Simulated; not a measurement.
This script for the program through its Python package starts 8 runs on CH₆BClSi, SMILES BC([SiH3])Cl. What input does the engine get in each?

`scan_ch6bclsi.py`
```python
"""Potential curve of CH6BClSi along one bond."""

import dft as az
import numpy as np

GEOMETRY = """
B    -0.69590    1.24920   -0.44360
C    -0.59200   -0.28670   -0.35600
Si    0.86390   -0.70190    0.68400
Cl   -0.30000   -0.97080   -1.98180
H    -0.69890    1.83480   -1.51940
H    -0.92560    1.94770    0.52140
H    -1.47260   -0.71120    0.11350
H     1.06810   -2.14760    0.78710
H     0.72330   -0.12450    2.08740
H     2.11290   -0.14020    0.11040
"""

ch6bclsi = az.Crystal.molecule()
for line in GEOMETRY.strip().splitlines():
    symbol, *xyz = line.split()
    ch6bclsi = ch6bclsi.atom(symbol, [float(v) for v in xyz])

symbols = [site.symbol for site in ch6bclsi.cartesian_sites]
start = np.array([site.position_ang for site in ch6bclsi.cartesian_sites])
axis = (start[7] - start[2]) / np.linalg.norm(start[7] - start[2])
moving = [7]
lengths, energies = [1.24, 1.35, 1.46, 1.61, 1.83, 2.2, 2.63, 3.22], []
for length in lengths:
    xyz = start.copy()
    xyz[moving] += (length - np.linalg.norm(start[7] - start[2])) * axis
    point = az.Crystal.molecule()
    for symbol, place in zip(symbols, xyz):
        point = point.atom(symbol, place.tolist())
    calc = point.calculation()
    calc = calc.basis(gaussian="6-31G*")
    calc = calc.functional("b3lyp", dispersion="d4")
    data = calc.run(threads=1).report
    energies.append(data["free_energy_ev"])
    print(f"r = {length:6.3f} A  E = {energies[-1]:.5f} eV  <S^2> = {abs(data['mean_field']['state']['spin_squared']):.3f}")

print("energy above the lowest point (eV):", [round(e - min(energies), 3) for e in energies])
```

Run 1:
```yaml
crystal:
  periodic: [false, false, false]
  atoms:
    - { symbol: B, position_ang: [-0.6959, 1.2492, -0.4436] }
    - { symbol: C, position_ang: [-0.592, -0.2867, -0.356] }
    - { symbol: Si, position_ang: [0.8639, -0.7019, 0.684] }
    - { symbol: Cl, position_ang: [-0.3, -0.9708, -1.9818] }
    - { symbol: H, position_ang: [-0.6989, 1.8348, -1.5194] }
    - { symbol: H, position_ang: [-0.9256, 1.9477, 0.5214] }
    - { symbol: H, position_ang: [-1.4726, -0.7112, 0.1135] }
    - { symbol: H, position_ang: [1.036893426951629, -1.9266629644660629, 0.7713438899055483] }
    - { symbol: H, position_ang: [0.7233, -0.1245, 2.0874] }
    - { symbol: H, position_ang: [2.1129, -0.1402, 0.1104] }
basis:
  gaussian:
    orbitals: "6-31G*"
hamiltonian:
  xc: b3lyp
  dispersion: d4
```

Run 2, against run 1:
```diff
-    - { symbol: H, position_ang: [1.036893426951629, -1.9266629644660629, 0.7713438899055483] }
+    - { symbol: H, position_ang: [1.0522396180521767, -2.03531129195902, 0.7790921382036211] }
```

Run 3, against run 1:
```diff
-    - { symbol: H, position_ang: [1.036893426951629, -1.9266629644660629, 0.7713438899055483] }
+    - { symbol: H, position_ang: [1.0675858091527244, -2.1439596194519774, 0.7868403865016939] }
```

Run 4, against run 1:
```diff
-    - { symbol: H, position_ang: [1.036893426951629, -1.9266629644660629, 0.7713438899055483] }
+    - { symbol: H, position_ang: [1.088512433380744, -2.292116429669646, 0.7974061796354296] }
```

Run 5, against run 1:
```diff
-    - { symbol: H, position_ang: [1.036893426951629, -1.9266629644660629, 0.7713438899055483] }
+    - { symbol: H, position_ang: [1.1192048155818397, -2.5094130846555607, 0.8129026762315752] }
```

Run 6, against run 1:
```diff
-    - { symbol: H, position_ang: [1.036893426951629, -1.9266629644660629, 0.7713438899055483] }
+    - { symbol: H, position_ang: [1.1708238220109548, -2.874866549859144, 0.8389649659614565] }
```

Run 7, against run 1:
```diff
-    - { symbol: H, position_ang: [1.036893426951629, -1.9266629644660629, 0.7713438899055483] }
+    - { symbol: H, position_ang: [1.2308134781312776, -3.2995827391497947, 0.8692535729448321] }
```

Run 8, against run 1:
```diff
-    - { symbol: H, position_ang: [1.036893426951629, -1.9266629644660629, 0.7713438899055483] }
+    - { symbol: H, position_ang: [1.3131248667614883, -3.8823328593392925, 0.9108123592708591] }
```

Running `python scan_ch6bclsi.py` prints:
```text
r =  1.240 A  E = -22210.17120 eV  <S^2> = 0.000
r =  1.350 A  E = -22210.77630 eV  <S^2> = 0.000
r =  1.460 A  E = -22210.97552 eV  <S^2> = 0.000
r =  1.610 A  E = -22210.86083 eV  <S^2> = 0.000
r =  1.830 A  E = -22210.31800 eV  <S^2> = 0.000
r =  2.200 A  E = -22209.14569 eV  <S^2> = 0.000
r =  2.630 A  E = -22207.89663 eV  <S^2> = 0.000
r =  3.220 A  E = -22206.66753 eV  <S^2> = 0.000
energy above the lowest point (eV): [0.804, 0.199, 0.0, 0.115, 0.658, 1.83, 3.079, 4.308]
```

Reading the output:
- Total energies depend on the basis set; only differences at equal settings carry meaning.
- The rest of the molecule is held rigid at a force-field or estimated start geometry, and the basis set is modest; single-reference methods fail as a bond breaks.
- b3lyp holds the VWN-RPA fit, as in Gaussian; the form of ORCA and Turbomole is b3lyp5.
- The orbitals are restricted, so S² is zero by construction.
- Toward dissociation an unrestricted state can lie under the restricted one, by tenths of an eV for polar bonds under a functional and by 1 to 2 eV or more for others.
- Wall time of the script: 22 s on 1 thread of Arm Neoverse V2, with other jobs on the host, peak memory 0.22 GiB.
